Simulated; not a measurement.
# HfTeS: one candidate structure, part 2 of 2

Aim: relax HfTeS from this start, LaSF type (P4/nmm, No. 129), and see where it ends.

DFT PBE, scalar-relativistic, plane waves, PAW. Earlier steps stand in the parts before.

### Step 4. Rough relaxation on the coarse mesh

Input file input.yaml:

```yaml
crystal:
  lattice:
    - [4.2620562633, 0.0, 0.0]
    - [0.0, 4.2620562633, 0.0]
    - [0.0, 0.0, 7.3079291282]
  atoms:
    - { symbol: Hf, position: [0.5, 0.0, 0.2091047923] }
    - { symbol: Hf, position: [0.0, 0.5, 0.7908952077] }
    - { symbol: Te, position: [0.5, 0.0, 0.6253390664] }
    - { symbol: Te, position: [0.0, 0.5, 0.3746609336] }
    - { symbol: S, position: [0.0, 0.0, 0.0] }
    - { symbol: S, position: [0.5, 0.5, 0.0] }
basis:
  ecutwfc: 420
kpoints:
  mp_grid: { grid: [4, 4, 4] }
hamiltonian:
  xc: pbe
scf:
  occupations: { method: gaussian, width: 0.1 }
  lower_state_search: "off"
output:
  forces: true
  stress: true
  eigenvalues: true
relax:
  adjacent_minimum: "off"
  f_tol: 0.04
  max_steps: 70
  cell: { stress_tol: 0.4 }
```

The run is started by

```console
dft run input.yaml --threads 1 --pin off --max-ram 2560MiB --backend cpu --events-out ev --progress --plain --runs-dir out
```

Standard output, shortened:

```text
Warning: RAYON_NUM_THREADS=1 ignored (pool sized by the plan → 1); use --threads N
[...]
Pseudopotentials: kind: paw
Pseudopotential: Hf, paw, valence charge 26, recommended cutoff 420 eV (normal), Hf.paw
Pseudopotential: Te, paw, valence charge 16, recommended cutoff 420 eV (normal), Te.paw
Pseudopotential: S, paw, valence charge 6, recommended cutoff 420 eV (normal), S.paw
Functional definition: PBE
[...]
Crystal: 6 atoms, lattice volume = 132.749 Å³
Basis set: ecut = 420 eV, 2577 PW (Γ), exchange–correlation on 60×60×100 points (8 copies of the dense FFT grid, shifted against one another)
Bands: 58, of which v1, the nominal top of the filled ones, is band 48 counted from 1 (47 counted from 0)
Symmetry: 16 space group operations
Space group: P4/nmm (ITA 129), of the structure as read, at distance tolerance 5.1e-5 Å
k-points: 18 of 64
[...]
  atom   5  S      0.00000000     0.00000000     0.00000000
  atom   6  S      0.00000000     0.00000000     0.00000000
[...]
--- Stress (GPa, compression-positive) ---
        0.093428       0.000000       0.000000
        0.000000       0.093428       0.000000
        0.000000       0.000000      -0.227737
  P = ⅓ Tr σ = -0.0136 GPa (-0.136 kbar)
--- Band table (eV; the first three rows and the last of 18) ---
[...]
--- Relaxed structure (1 steps of the walk, 1 accepted, 1 SCFs on fresh bases) ---
  F+E_penalty+E_count = -47212.86065725 eV   max|allowed force component| = 3.326e-2 eV/Å   (the final SCF, on the basis selected at the relaxed cell)
  cell:  # Å, volume = 132.7494 Å³
    - [4.2620562633, 0.0, 0.0]
    - [0.0, 4.2620562633, 0.0]
    - [0.0, 0.0, 7.3079291282]
  atoms:
    - { symbol: Hf, position: [0.5, 0.0, 0.2091047923] }
    - { symbol: Hf, position: [0.0, 0.5, 0.7908952077000001] }
    - { symbol: Te, position: [0.5, 0.0, 0.6253390664] }
    - { symbol: Te, position: [0.0, 0.5, 0.3746609336] }
    - { symbol: S, position: [0.0, 0.0, 0.0] }
    - { symbol: S, position: [0.5, 0.5, 0.0] }
```

Wall time 8.2 s (1 thread of Intel Xeon 6975P-C (Granite Rapids), shared host); peak memory 0.52 GiB.

The steps of the relaxation:

| step | E - E(step 1) (eV/cell) | largest force component (eV/Å) | pressure (GPa) | volume (Å³) |
| --- | --- | --- | --- | --- |
| 1 | 0.0000 | 0.0333 | -0.01 | 132.75 |
| 2 | 0.0000 | 0.0333 | -0.01 | 132.75 |

Step 1 is the start. Step 2 repeats the geometry before it on a plane-wave basis chosen anew for that cell, so its energy need not be comparable with the rows above.

|  | before | after | change |
| --- | --- | --- | --- |
| a (Å) | 4.262 | 4.262 | 0.0 % |
| b (Å) | 4.262 | 4.262 | 0.0 % |
| c (Å) | 7.308 | 7.308 | 0.0 % |
| volume (Å³/atom) | 22.12 | 22.12 | 0.0 % |
| shortest distance (Å) | 2.622 | 2.622 | 0.0 % |
| space group (0.01 Å) | P4/nmm | P4/nmm | same |

Forces and stress were held to the start's 16 operations: a distortion of lower symmetry was not tested.

### Step 5. Full relaxation

input.yaml: that of step 4 with these lines changed.

```diff
@@ -15,3 +15,3 @@
 kpoints:
-  mp_grid: { grid: [4, 4, 4] }
+  mp_grid: { grid: [8, 8, 6] }
 hamiltonian:
@@ -19,4 +19,3 @@
 scf:
-  occupations: { method: gaussian, width: 0.1 }
-  lower_state_search: "off"
+  occupations: { method: gaussian, width: 0.02 }
 output:
@@ -27,4 +26,4 @@
   adjacent_minimum: "off"
-  f_tol: 0.04
-  max_steps: 70
-  cell: { stress_tol: 0.4 }
+  f_tol: 0.01
+  max_steps: 80
+  cell: { stress_tol: 0.05 }
```

The run is started by

```console
dft run input.yaml --threads 1 --pin off --max-ram 2560MiB --backend cpu --events-out ev --progress --plain --runs-dir out
```

Standard output, shortened:

```text
Warning: RAYON_NUM_THREADS=1 ignored (pool sized by the plan → 1); use --threads N
[...]
Pseudopotentials: kind: paw
Pseudopotential: Hf, paw, valence charge 26, recommended cutoff 420 eV (normal), Hf.paw
Pseudopotential: Te, paw, valence charge 16, recommended cutoff 420 eV (normal), Te.paw
Pseudopotential: S, paw, valence charge 6, recommended cutoff 420 eV (normal), S.paw
Functional definition: PBE
[...]
Crystal: 6 atoms, lattice volume = 132.749 Å³
Basis set: ecut = 420 eV, 2577 PW (Γ), exchange–correlation on 60×60×100 points (8 copies of the dense FFT grid, shifted against one another)
Bands: 58, of which v1, the nominal top of the filled ones, is band 48 counted from 1 (47 counted from 0)
Symmetry: 16 space group operations
Space group: P4/nmm (ITA 129), of the structure as read, at distance tolerance 5.1e-5 Å
k-points: 60 of 384
[...]
        0.000000       0.000000      -0.029139
  P = ⅓ Tr σ = -0.0040 GPa (-0.040 kbar)
--- Band table (eV; the first three rows and the last of 60) ---
[...]
--- Relaxed structure (3 steps of the walk, 2 accepted, 1 SCFs on fresh bases) ---
  F+E_penalty+E_count = -47212.87216612 eV   max|allowed force component| = 3.611e-3 eV/Å   (the final SCF, on the basis selected at the relaxed cell)
  cell:  # Å, volume = 132.6932 Å³
    - [4.262566130889359, 0.0, 0.0]
    - [0.0, 4.262566130889359, 0.0]
    - [0.0, 0.0, 7.303084150279488]
  atoms:
    - { symbol: Hf, position: [0.49999999999999994, -1.0112832132529894e-38, 0.20919902880358485] }
    - { symbol: Hf, position: [5.88382960438103e-38, 0.49999999999999994, 0.790800971196415] }
    - { symbol: Te, position: [0.49999999999999994, -3.217719314895876e-38, 0.6251122377802113] }
    - { symbol: Te, position: [-2.9419148021905144e-38, 0.49999999999999994, 0.3748877622197887] }
    - { symbol: S, position: [-2.9419148021905144e-38, -1.562892238663711e-38, 4.945323330617063e-21] }
    - { symbol: S, position: [0.49999999999999994, 0.49999999999999994, 4.945323330617063e-21] }
```

Wall time 54 s (1 thread of Intel Xeon 6975P-C (Granite Rapids), shared host); peak memory 0.69 GiB.

The steps of the relaxation:

```
step  E - E(step 1) (eV/cell)  largest force component (eV/Å)  pressure (GPa)  volume (Å³)
   1                   0.0000                          0.0219           -0.05       132.75
   2                   0.0000                          0.0323            0.08       132.57
   3                  -0.0001                          0.0036            0.00       132.69
   4                  -0.0001                          0.0036            0.00       132.69
```

Step 1 is the start. Step 4 repeats the geometry before it on a plane-wave basis chosen anew for that cell, so its energy need not be comparable with the rows above. Step 2 was tried and not accepted.

|  | before | after | change |
| --- | --- | --- | --- |
| a (Å) | 4.262 | 4.263 | 0.0 % |
| b (Å) | 4.262 | 4.263 | 0.0 % |
| c (Å) | 7.308 | 7.303 | -0.1 % |
| volume (Å³/atom) | 22.12 | 22.12 | 0.0 % |
| shortest distance (Å) | 2.622 | 2.622 | 0.0 % |
| space group (0.01 Å) | P4/nmm | P4/nmm | same |

The run keeps the 16 symmetry operations of the start, so it could not have lowered the symmetry.

### Step 6. Results

What follows sums up all 2 parts. Changes of volume or cell count from the first structure of part 1.

Formation energies count from the elements, computed with the same settings in runs not shown here.

| quantity | value |
| --- | --- |
| cell | a = 4.263 Å, b = 4.263 Å, c = 7.303 Å, α = 90.00°, β = 90.00°, γ = 90.00° |
| space group | P4/nmm (No. 129) |
| volume | 22.12 Å³/atom |
| gap on the mesh | 0.50 eV |
| formation energy from the elements | -1.019 eV/atom |

In words: The space group stayed P4/nmm, and from the first guess the volume went from 26.42 to 22.12 Å³/atom. With -1.02 eV/atom it lies under the elements, which doesn't yet make it stable against other compounds of them. Spin-orbit coupling is left out, which matters for the bands of Hf, Te.

These are semilocal Kohn-Sham gaps, which aren't the measured quantity. Such gaps usually fall short of the measured ones; spin-orbit coupling, left out here, narrows gaps with Te, so the two errors partly cancel.
